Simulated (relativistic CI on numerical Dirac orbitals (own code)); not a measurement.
# Hf⁷⁰⁺: one ion under different settings

Aim: see what numerical and physical settings do to the SCF, the total energy and the lowest levels of Hf⁷⁰⁺.

Program: relativistic CI on numerical Dirac orbitals (own code) version 3. Level of theory: Dirac-Coulomb-Breit CI, KLI orbitals optimised for each configuration, model QED (radiative potential, 1s self-energy scaled to tabulated hydrogen-like ionisation energies), numerical settings as typed. These are calculated values, not measurements, unless marked.

## 1. What is computed

```
ion            : Hf⁷⁰⁺ (Hf LXXI)
nuclear charge : 72
electrons      : 2
isotope        : A = 180
```

## 2. Usual settings

The run's settings:

```ini
atom Hf  Z=72  charge=70  electrons=2
nucleus A=180  rms_radius_fm=5.3470
hamiltonian dirac-coulomb  breit=on  qed=on  c_scale=1
orbitals kli  potential=per-configuration
slater_scale 1
correlation none
mixing on
grid step=0.0125 r_max=2
scf mixing=0.4 start=green max_iterations=150 tolerance=2e-08 node_fill=0.05
configurations
  1s2
  1s 2s
end
```

Launch:

```
$ python run_levels.py task.json out
```

One command runs all members of the session, one after another, from task.json.

From the run's result record (rounded, not every field):

```text
{
  "status": "converged",
  "levels [i, E_cm, J2, conf, term, w_term, w_jj]": [
    [0, 0, 0, "1s2", "1S", 1, 1],
    [1, 4.4827013e+08, 2, "1s 2s", "3S", 1, 1],
    [2, 4.4943852e+08, 0, "1s 2s", "1S", 1, 1]
  ],
  "total_energy [Ha]": -5535.9329414,
  "n_levels_all": 3,
  "overlap": 8.25814e-13,
  "scf_iterations": [7, 7],
  "orbital_energies [Ha]": {"1s": -2749.65},
  "configurations [conf, odd, states, E_av_Ha, breit_Ha, qed_Ha]": [
    ["1s2", 0, 1, -5549.567986, 5.378, 8.268],
    ["1s 2s", 0, 4, -3497.2919, 0.2753, 4.887]
  ],
  "scf_steps of the first configuration [iteration, E_Ha, residual, outer_eigenvalue_Ha]": [
    [1, -5549.420177, 0.917, -2799],
    [2, -5549.514976, 0.55, -2779],
    [3, -5549.567984, 0.00103, -2750],
    [4, -5549.567986, 0.000328, -2750],
    [5, -5549.567986, 1.52e-07, -2750],
    [6, -5549.567986, 7.28e-08, -2750],
    [7, -5549.567986, 8.43e-12, -2750]
  ]
}
```

Wall time 0.062 s (1 thread, shared host).

## 3. Potential mixing 0.9, Breit term off

The run's settings:

```ini
atom Hf  Z=72  charge=70  electrons=2
nucleus A=180  rms_radius_fm=5.3470
hamiltonian dirac-coulomb  breit=off  qed=on  c_scale=1
orbitals kli  potential=per-configuration
slater_scale 1
correlation none
mixing on
grid step=0.0125 r_max=2
scf mixing=0.9 start=green max_iterations=150 tolerance=2e-08 node_fill=0.05
configurations
  1s2
  1s 2s
end
```

Results of the run:

```text
{
  "status": "converged",
  "levels [i, E_cm, J2, conf, term, w_term]": [
    [0, 0, 0, "1s2", "1S", 1],
    [1, 4.494499e+08, 2, "1s 2s", "3S", 1],
    [2, 4.5037024e+08, 0, "1s 2s", "1S", 1]
  ],
  "total_energy [Ha]": -5541.3030895,
  "n_levels_all": 3,
  "overlap": 8.25709e-13,
  "scf_iterations": [5, 6],
  "orbital_energies [Ha]": {"1s": -2749.65},
  "configurations [conf, odd, states, E_av_Ha, breit_Ha, qed_Ha]": [
    ["1s2", 0, 1, -5549.567986, 0, 8.268],
    ["1s 2s", 0, 4, -3497.2919, 0, 4.887]
  ],
  "scf_steps of the first configuration [iteration, E_Ha, residual, outer_eigenvalue_Ha]": [
    [1, -5549.420177, 0.917, -2799],
    [2, -5549.566653, 0.0897, -2754],
    [3, -5549.567986, 0.000162, -2750],
    [4, -5549.567986, 2.07e-07, -2750],
    [5, -5549.567986, 4.23e-09, -2750]
  ]
}
```

It took 0.06 s on 1 thread, shared host.

## 4. Breit term off

Settings: those of step 3 with these lines changed.

```diff
@@ -8,3 +8,3 @@
 grid step=0.0125 r_max=2
-scf mixing=0.9 start=green max_iterations=150 tolerance=2e-08 node_fill=0.05
+scf mixing=0.4 start=green max_iterations=150 tolerance=2e-08 node_fill=0.05
 configurations
```

Results of the run:

```text
{
  "status": "converged",
  "levels [i, E_cm, J2, conf, term, w_term]": [
    [0, 0, 0, "1s2", "1S", 1],
    [1, 4.494499e+08, 2, "1s 2s", "3S", 1],
    [2, 4.5037024e+08, 0, "1s 2s", "1S", 1]
  ],
  "total_energy [Ha]": -5541.3030895,
  "n_levels_all": 3,
  "overlap": 8.25814e-13,
  "scf_iterations": [7, 7],
  "orbital_energies [Ha]": {"1s": -2749.65},
  "configurations [conf, odd, states, E_av_Ha, breit_Ha, qed_Ha]": [
    ["1s2", 0, 1, -5549.567986, 0, 8.268],
    ["1s 2s", 0, 4, -3497.2919, 0, 4.887]
  ],
  "scf_steps of the first configuration [iteration, E_Ha, residual, outer_eigenvalue_Ha]": [
    [1, -5549.420177, 0.917, -2799],
    [2, -5549.514976, 0.55, -2779],
    [3, -5549.567984, 0.00103, -2750],
    [4, -5549.567986, 0.000328, -2750],
    [5, -5549.567986, 1.52e-07, -2750],
    [6, -5549.567986, 7.28e-08, -2750],
    [7, -5549.567986, 8.43e-12, -2750]
  ]
}
```

Wall time 0.062 s (1 thread, shared host).

## 5. Start potential previous, end of the grid 3.0, QED terms off

The run's settings:

```ini
atom Hf  Z=72  charge=70  electrons=2
nucleus A=180  rms_radius_fm=5.3470
hamiltonian dirac-coulomb  breit=on  qed=off  c_scale=1
orbitals kli  potential=per-configuration
slater_scale 1
correlation none
mixing on
grid step=0.0125 r_max=3
scf mixing=0.4 start=previous max_iterations=150 tolerance=2e-08 node_fill=0.05
configurations
  1s2
  1s 2s
end
```

Results of the run:

```text
{
  "status": "converged",
  "levels [i, E_cm, J2, conf, term, w_term]": [
    [0, 0, 0, "1s2", "1S", 1],
    [1, 4.4901032e+08, 2, "1s 2s", "3S", 1],
    [2, 4.50177e+08, 0, "1s 2s", "1S", 1]
  ],
  "total_energy [Ha]": -5544.1926582,
  "n_levels_all": 3,
  "overlap": 8.2566e-13,
  "scf_iterations": [7, 6],
  "orbital_energies [Ha]": {"1s": -2749.65},
  "configurations [conf, odd, states, E_av_Ha, breit_Ha, qed_Ha]": [
    ["1s2", 0, 1, -5549.567986, 5.378, 0],
    ["1s 2s", 0, 4, -3497.2919, 0.2753, 0]
  ],
  "scf_steps of the first configuration [iteration, E_Ha, residual, outer_eigenvalue_Ha]": [
    [1, -5548.872795, 0.593, -2718],
    [2, -5549.318187, 0.356, -2731],
    [3, -5549.567985, 0.00179, -2750],
    [4, -5549.567986, 0.000199, -2750],
    [5, -5549.567986, 3.75e-07, -2750],
    [6, -5549.567986, 2.65e-08, -2750],
    [7, -5549.567986, 2.36e-11, -2750]
  ]
}
```

It took 0.021 s on 1 thread, shared host.

## 6. Slater scale 1.2

The run's settings:

```ini
atom Hf  Z=72  charge=70  electrons=2
nucleus A=180  rms_radius_fm=5.3470
hamiltonian dirac-coulomb  breit=on  qed=on  c_scale=1
orbitals kli  potential=per-configuration
slater_scale 1.2
correlation none
mixing on
grid step=0.0125 r_max=2
scf mixing=0.4 start=green max_iterations=150 tolerance=2e-08 node_fill=0.05
configurations
  1s2
  1s 2s
end
```

Results of the run:

```text
{
  "status": "converged",
  "levels [i, E_cm, J2, conf, term, w_term]": [
    [0, 0, 0, "1s2", "1S", 1],
    [1, 4.4822414e+08, 2, "1s 2s", "3S", 1],
    [2, 4.4957649e+08, 0, "1s 2s", "1S", 1]
  ],
  "total_energy [Ha]": -5535.9329383,
  "n_levels_all": 3,
  "overlap": 8.25814e-13,
  "scf_iterations": [7, 7],
  "orbital_energies [Ha]": {"1s": -2749.65},
  "configurations [conf, odd, states, E_av_Ha, breit_Ha, qed_Ha]": [
    ["1s2", 0, 1, -5549.567986, 5.378, 8.268],
    ["1s 2s", 0, 4, -3497.2919, 0.2753, 4.887]
  ],
  "scf_steps of the first configuration [iteration, E_Ha, residual, outer_eigenvalue_Ha]": [
    [1, -5549.420177, 0.917, -2799],
    [2, -5549.514976, 0.55, -2779],
    [3, -5549.567984, 0.00103, -2750],
    [4, -5549.567986, 0.000328, -2750],
    [5, -5549.567986, 1.52e-07, -2750],
    [6, -5549.567986, 7.28e-08, -2750],
    [7, -5549.567986, 8.43e-12, -2750]
  ]
}
```

Run time: 0.059 s. Hardware: 1 thread, shared host.

## 7. Node fill 5

The run's settings:

```ini
atom Hf  Z=72  charge=70  electrons=2
nucleus A=180  rms_radius_fm=5.3470
hamiltonian dirac-coulomb  breit=on  qed=on  c_scale=1
orbitals kli  potential=per-configuration
slater_scale 1
correlation none
mixing on
grid step=0.0125 r_max=2
scf mixing=0.4 start=green max_iterations=54 tolerance=2e-08 node_fill=5
configurations
  1s2
  1s 2s
end
```

Results of the run:

```text
{
  "status": "converged",
  "levels [i, E_cm, J2, conf, term, w_term]": [
    [0, 0, 0, "1s2", "1S", 1],
    [1, 4.4827201e+08, 2, "1s 2s", "3S", 1],
    [2, 4.4943265e+08, 0, "1s 2s", "1S", 1]
  ],
  "total_energy [Ha]": -5535.9329416,
  "n_levels_all": 3,
  "overlap": 8.25776e-13,
  "scf_iterations": [7, 6],
  "orbital_energies [Ha]": {"1s": -2749.65},
  "configurations [conf, odd, states, E_av_Ha, breit_Ha, qed_Ha]": [
    ["1s2", 0, 1, -5549.567986, 5.378, 8.268],
    ["1s 2s", 0, 4, -3497.281631, 0.2733, 4.879]
  ],
  "scf_steps of the first configuration [iteration, E_Ha, residual, outer_eigenvalue_Ha]": [
    [1, -5549.420177, 0.917, -2799],
    [2, -5549.514976, 0.55, -2779],
    [3, -5549.567984, 0.00103, -2750],
    [4, -5549.567986, 0.000328, -2750],
    [5, -5549.567986, 1.52e-07, -2750],
    [6, -5549.567986, 7.28e-08, -2750],
    [7, -5549.567986, 8.43e-12, -2750]
  ]
}
```

Run time: 0.06 s. Hardware: 1 thread, shared host.

This setting is unsound; the numbers are not properties of the ion.

## 8. The runs side by side

| setting | total energy less usual (Ha) | largest shift of a level among the lowest eight of both runs, same label and place (cm⁻¹) | SCF iterations | time | lowest level | kind of change |
| --- | --- | --- | --- | --- | --- | --- |
| usual | 0 | 0 | 14 | 0.062 s | 1s2 1S0 | - |
| potential mixing 0.9, Breit term off | -5.37 | 1.18e+06 | 11 | 0.06 s | 1s2 1S0 | model term |
| Breit term off | -5.37 | 1.18e+06 | 14 | 0.062 s | 1s2 1S0 | model term |
| start potential previous, end of the grid 3.0, QED terms off | -8.26 | 740000 | 13 | 0.021 s | 1s2 1S0 | model term |
| Slater scale 1.2 | 3.17e-06 | 138000 | 14 | 0.059 s | 1s2 1S0 | model term |
| node fill 5 | -1.35e-07 | 5870 | 13 | 0.06 s | 1s2 1S0 | unsound |

## 9. Summary of results

| quantity | value |
| --- | --- |
| lowest level, usual settings | 1s2 1S0 |
| total energy | -5535.9329 Ha |
| first excitation | 55.578 keV |

Among the runs whose levels can be followed, they move most under «Breit term off» (model term), by up to 1.18e+06 cm⁻¹. Only the listed configurations are in the model.
